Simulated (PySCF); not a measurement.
# VH6S6 (-3): ligand-field states, part 2 of 2

PySCF 2.14.0. Atoms count from 0. The steps go on from the part before.

### Step 6. Ligand-field states: state-averaged CASSCF (axial bond length × 1.1) in water

What the job is given:

```
{"job": {"kind": "lf", "basis": {"metal": "x2c-TZVPall", "ligand": "x2c-SVPall"}, "nevpt": true, "solvent": "water", "reuse": true}, "charge": -3, "metal": "V", "open_shell": "d2"}
V      0.000000     0.000000     0.000000
S      0.000000     0.000000     2.618000
H      1.320000     0.000000     2.868000
S      0.000000     0.000000    -2.618000
H     -1.320000     0.000000    -2.868000
S      2.380000     0.000000     0.000000
H      2.630000     1.320000     0.000000
S     -2.380000     0.000000     0.000000
H     -2.630000    -1.320000     0.000000
S      0.000000     2.380000     0.000000
H      0.000000     2.630000     1.320000
S     -0.000000    -2.380000     0.000000
H     -0.000000    -2.630000    -1.320000
```

With the program's defaults for keys left out, this is: state-averaged CASSCF of the metal d shell, SC-NEVPT2 on the averaged canonical orbitals, state-interaction spin-orbit coupling.

Standard output:

```text
basis functions 186, electrons 128, active (2e, 5o)
start from the orbitals of the previous structure
stage 1: DIIS on the effective Fock matrix, level shift 0.30
cycle   1  E = -3342.4233140837  dE = -3.342e+03  max|g| = 1.210e+00
cycle   2  E = -3342.8724820092  dE = -4.492e-01  max|g| = 1.632e-01
cycle   3  E = -3342.9031428552  dE = -3.066e-02  max|g| = 6.215e-02
cycle   4  E = -3342.9066007340  dE = -3.458e-03  max|g| = 5.860e-02
cycle   5  E = -3342.9089393346  dE = -2.339e-03  max|g| = 3.639e-02
cycle   6  E = -3342.9092913153  dE = -3.520e-04  max|g| = 2.680e-02
cycle   7  E = -3342.9083312724  dE =  9.600e-04  max|g| = 5.708e-02
cycle   8  E = -3342.9047283972  dE =  3.603e-03  max|g| = 1.079e-01
cycle   9  E = -3342.8917103399  dE =  1.302e-02  max|g| = 2.018e-01
cycle  10  E = -3342.8518988245  dE =  3.981e-02  max|g| = 3.658e-01
cycle  11  E = -3342.7116746550  dE =  1.402e-01  max|g| = 7.011e-01
cycle  12  E = -3342.4816454452  dE =  2.300e-01  max|g| = 8.971e-01
cycle  13  E = -3342.2281256370  dE =  2.535e-01  max|g| = 8.836e-01
cycle  14  E = -3341.9049688059  dE =  3.232e-01  max|g| = 7.629e-01
cycle  15  E = -3341.3401667087  dE =  5.648e-01  max|g| = 1.424e+00
stage 2: quasi-Newton rotations from the point of smallest gradient
cycle  17  E = -3342.9097050556  dE = -4.137e-04  max|g| = 2.245e-02
cycle  18  E = -3342.9101607372  dE = -4.557e-04  max|g| = 1.972e-03
cycle  19  E = -3342.9101707399  dE = -1.000e-05  max|g| = 5.180e-04
cycle  20  E = -3342.9101719352  dE = -1.195e-06  max|g| = 1.035e-04
cycle  21  E = -3342.9101719849  dE = -4.974e-08  max|g| = 5.473e-05
cycle  22  E = -3342.9101719946  dE = -9.675e-09  max|g| = 2.167e-05
cycle  23  E = -3342.9101719953  dE = -6.544e-10  max|g| = 4.836e-06
converged average energy = -3342.9101719953

 mult deg   label        CASSCF/cm-1   NEVPT2/cm-1
   3   1   3Ag                 0.0           0.0
   3   1   3Ag               184.9         367.1
   3   1   3Ag              1215.4        1728.3
   1   1   1Ag             12984.0       10675.3
   1   1   1Ag             13234.4       11051.5
   1   1   1Ag             12883.9       11164.5
   1   1   1Ag             14449.0       12800.4
   3   1   3Ag             10311.7       13019.1
   1   1   1Ag             14892.7       13069.6
   3   1   3Ag             13042.8       15606.4
   3   1   3Ag             14325.6       17295.7
   3   1   3Ag             23258.9       23024.9
   1   1   1Ag             26862.0       24684.4
   3   1   3Ag             24668.8       24951.3
   1   1   1Ag             24799.8       25104.2
   1   1   1Ag             25183.6       25362.6
   1   1   1Ag             26405.9       27045.5
   3   1   3Ag             28445.5       28452.5
   1   1   1Ag             30250.3       30886.4
   3   1   3Ag             27314.7       32801.7
   1   1   1Ag             31774.1       32872.9
   1   1   1Ag             33700.2       34366.1
   1   1   1Ag             39897.0       41612.0
   1   1   1Ag             40857.3       44043.7
   1   1   1Ag             60938.6       58444.2

spin-orbit levels / cm-1
      0.00  x1  3Ag 0.91 3Ag 0.08
      5.20  x1  3Ag 0.91 3Ag 0.09
     40.61  x1  3Ag 1.00
    401.05  x1  3Ag 0.99
    434.30  x1  3Ag 0.90 3Ag 0.08
    455.27  x1  3Ag 0.91 3Ag 0.09
   1781.83  x1  3Ag 1.00
   1787.21  x1  3Ag 0.99
   1792.44  x1  3Ag 0.98
  10724.70  x1  1Ag 1.00
  11085.84  x1  1Ag 0.99
  11200.79  x1  1Ag 1.00
  12761.43  x1  1Ag 0.78 3Ag 0.22
  13071.09  x1  3Ag 0.98
  13081.65  x1  3Ag 0.98
  13118.86  x1  1Ag 0.97 3Ag 0.03
  13154.74  x1  3Ag 0.78 1Ag 0.22
  15658.53  x1  3Ag 1.00
  15659.28  x1  3Ag 1.00
  15663.42  x1  3Ag 1.00
  17347.67  x1  3Ag 1.00
  17348.46  x1  3Ag 1.00
  17350.84  x1  3Ag 1.00
  23071.78  x1  3Ag 1.00
  23072.95  x1  3Ag 1.00
  23074.47  x1  3Ag 1.00
  24716.43  x1  1Ag 0.93 3Ag 0.06
  24972.21  x1  3Ag 0.85 1Ag 0.15
  24995.24  x1  3Ag 0.99
  25020.57  x1  3Ag 0.94 1Ag 0.06
```

Wall time 21 s (1 thread of Arm Neoverse V1, shared host); peak memory 0.6 GiB.

Warnings kept with the result: strongly covalent, metal-shell active space is small for this complex.

Key values:

```
             quantity     value
spin-orbit constant ζ  174 cm⁻¹
```

Powder susceptibility:

```
T (K)  χT (cm³ K/mol)  μ(eff)
    2           0.121    0.99
   20           0.464    1.93
  100           0.732    2.42
  300           0.950    2.76
```

### Step 7. Ligand-field states: state-averaged CASSCF (axial bond length × 1.2) in water

The job, as its differences from that of step 6:

```diff
@@ -2,6 +2,6 @@
 V      0.000000     0.000000     0.000000
-S      0.000000     0.000000     2.618000
-H      1.320000     0.000000     2.868000
-S      0.000000     0.000000    -2.618000
-H     -1.320000     0.000000    -2.868000
+S      0.000000     0.000000     2.856000
+H      1.320000     0.000000     3.106000
+S      0.000000     0.000000    -2.856000
+H     -1.320000     0.000000    -3.106000
 S      2.380000     0.000000     0.000000
```

With the program's defaults for keys left out, this is: state-averaged CASSCF of the metal d shell, SC-NEVPT2 on the averaged canonical orbitals, state-interaction spin-orbit coupling.

Standard output:

```text
basis functions 186, electrons 128, active (2e, 5o)
start from the orbitals of the previous structure
stage 1: DIIS on the effective Fock matrix, level shift 0.30
cycle   1  E = -3341.8656228044  dE = -3.342e+03  max|g| = 1.603e+00
cycle   2  E = -3342.8147134527  dE = -9.491e-01  max|g| = 2.130e-01
cycle   3  E = -3342.8935435028  dE = -7.883e-02  max|g| = 8.223e-02
cycle   4  E = -3342.8906882290  dE =  2.855e-03  max|g| = 1.842e-01
cycle   5  E = -3342.8716395912  dE =  1.905e-02  max|g| = 2.503e-01
cycle   6  E = -3342.8440156808  dE =  2.762e-02  max|g| = 3.572e-01
cycle   7  E = -3342.7555075626  dE =  8.851e-02  max|g| = 5.547e-01
cycle   8  E = -3342.7054163377  dE =  5.009e-02  max|g| = 6.578e-01
cycle   9  E = -3342.5857203597  dE =  1.197e-01  max|g| = 8.455e-01
cycle  10  E = -3342.2579085933  dE =  3.278e-01  max|g| = 1.160e+00
cycle  11  E = -3341.4003559432  dE =  8.576e-01  max|g| = 1.584e+00
cycle  12  E = -3339.9873104593  dE =  1.413e+00  max|g| = 1.644e+00
cycle  13  E = -3339.1218889782  dE =  8.654e-01  max|g| = 1.805e+00
cycle  14  E = -3338.6646850318  dE =  4.572e-01  max|g| = 2.317e+00
cycle  15  E = -3338.4947183567  dE =  1.700e-01  max|g| = 2.540e+00
stage 2: quasi-Newton rotations from the point of smallest gradient
cycle  17  E = -3342.9134209280  dE = -1.988e-02  max|g| = 2.281e-02
cycle  18  E = -3342.9149367139  dE = -1.516e-03  max|g| = 5.019e-03
cycle  19  E = -3342.9150046065  dE = -6.789e-05  max|g| = 3.167e-03
cycle  20  E = -3342.9150212996  dE = -1.669e-05  max|g| = 7.483e-04
cycle  21  E = -3342.9150229287  dE = -1.629e-06  max|g| = 1.577e-04
cycle  22  E = -3342.9150230889  dE = -1.602e-07  max|g| = 6.488e-05
cycle  23  E = -3342.9150231075  dE = -1.862e-08  max|g| = 1.452e-05
cycle  24  E = -3342.9150231087  dE = -1.236e-09  max|g| = 7.480e-06
converged average energy = -3342.9150231087

 mult deg   label        CASSCF/cm-1   NEVPT2/cm-1
   3   1   3Ag                 0.0           0.0
   3   1   3Ag                90.9         284.6
   3   1   3Ag              1639.9        2385.6
   3   1   3Ag              7048.1        9035.4
   1   1   1Ag             12683.1       10265.9
   1   1   1Ag             12505.0       10977.3
   1   1   1Ag             13581.3       11290.3
   3   1   3Ag             11005.9       12332.0
   1   1   1Ag             15297.2       13848.5
   1   1   1Ag             15931.2       14229.4
   3   1   3Ag             12751.8       14674.0
   1   1   1Ag             21511.3       20856.3
   1   1   1Ag             22163.6       21716.1
   3   1   3Ag             22388.8       22437.9
   1   1   1Ag             23293.8       23383.8
   1   1   1Ag             24503.3       23836.9
   3   1   3Ag             24418.5       27157.1
   3   1   3Ag             24661.5       27680.7
   3   1   3Ag             30424.1       30352.0
   1   1   1Ag             30909.9       31457.9
   1   1   1Ag             33143.4       34387.9
   1   1   1Ag             37114.8       35769.2
   1   1   1Ag             35723.2       36322.6
   1   1   1Ag             38224.0       40764.2
   1   1   1Ag             61927.3       59845.6

spin-orbit levels / cm-1
      0.00  x1  3Ag 0.86 3Ag 0.14
      3.32  x1  3Ag 0.86 3Ag 0.14
     59.45  x1  3Ag 1.00
    337.11  x1  3Ag 0.99
    389.28  x1  3Ag 0.85 3Ag 0.14
    405.04  x1  3Ag 0.85 3Ag 0.14
   2452.16  x1  3Ag 1.00
   2456.44  x1  3Ag 0.99
   2456.67  x1  3Ag 0.99
   9092.77  x1  3Ag 0.99
   9097.20  x1  3Ag 1.00
   9108.30  x1  3Ag 1.00
  10332.42  x1  1Ag 1.00
  10996.38  x1  1Ag 0.97
  11364.15  x1  1Ag 0.99
  12400.50  x1  3Ag 1.00
  12400.87  x1  3Ag 1.00
  12432.85  x1  3Ag 0.98
  13917.05  x1  1Ag 1.00
  14280.43  x1  1Ag 0.97 3Ag 0.03
  14741.47  x1  3Ag 1.00
  14751.81  x1  3Ag 1.00
  14756.57  x1  3Ag 0.97 1Ag 0.03
  20923.74  x1  1Ag 1.00
  21772.97  x1  1Ag 0.99
  22503.65  x1  3Ag 1.00
  22504.05  x1  3Ag 1.00
  22510.14  x1  3Ag 0.99
  23450.32  x1  1Ag 1.00
  23903.62  x1  1Ag 1.00
```

Run time: 20 s. Hardware: 1 thread of Arm Neoverse V1, shared host; peak memory 0.64 GiB.

Warnings kept with the result: strongly covalent, metal-shell active space is small for this complex.

From this job:

```
             quantity     value
spin-orbit constant ζ  176 cm⁻¹
```

Powder susceptibility:

```
T (K)  χT (cm³ K/mol)  μ(eff)
    2           0.097    0.88
   20           0.316    1.59
  100           0.651    2.28
  300           0.941    2.74
```

### Step 8. The runs side by side

From the NEVPT2 states (cm⁻¹; the spread is that of the fitted one-electron ligand-field levels):

```
step                   setting  ground state   next state  orbital spread  Racah B    ζ  μ(eff), 300 K
   2                  as given           3Ag    3Eg at 62           18867      715  172           2.74
   3   axial bond length × 0.9           3Ag  3Ag at 2490           27390      697  165           2.81
   4  axial bond length × 0.95           3Ag  3Ag at 1052           22823      708  169           2.79
   5  axial bond length × 1.05           3Ag   3Ag at 264           19548      733  173           2.75
   6   axial bond length × 1.1           3Ag   3Ag at 367           20143      767  174           2.76
   7   axial bond length × 1.2           3Ag   3Ag at 285           21343      871  176           2.74
```

### Step 9. Summary of results

This closing draws on all 2 parts.

```
                                                                 quantity       value
           spin-orbit constant ζ (step 2, state-averaged CASSCF in water)    172 cm⁻¹
        ground multiplicity, μ(eff) at 300 K (step 2, 6 donors at 2.38 Å)  3, 2.74 μB
ground multiplicity, μ(eff) at 300 K (step 3, 6 donors at 2.14 to 2.38 Å)  3, 2.81 μB
ground multiplicity, μ(eff) at 300 K (step 4, 6 donors at 2.26 to 2.38 Å)  3, 2.79 μB
ground multiplicity, μ(eff) at 300 K (step 5, 6 donors at 2.38 to 2.50 Å)  3, 2.75 μB
ground multiplicity, μ(eff) at 300 K (step 6, 6 donors at 2.38 to 2.62 Å)  3, 2.76 μB
ground multiplicity, μ(eff) at 300 K (step 7, 6 donors at 2.38 to 2.86 Å)  3, 2.74 μB
```

**Reading.** In step 2, χT goes from 0.09 at 2 K to 0.94 cm³ K/mol at 300 K, as higher levels fill or mix in. The spread of the ligand-field levels runs from 18867 cm⁻¹ (as given) to 27390 cm⁻¹ (axial bond length × 0.9); μ(eff) at 300 K: 2.74 to 2.81 μB. The bonding is strongly covalent, and an active space of the metal's shell alone is small for it, so these values are rough.
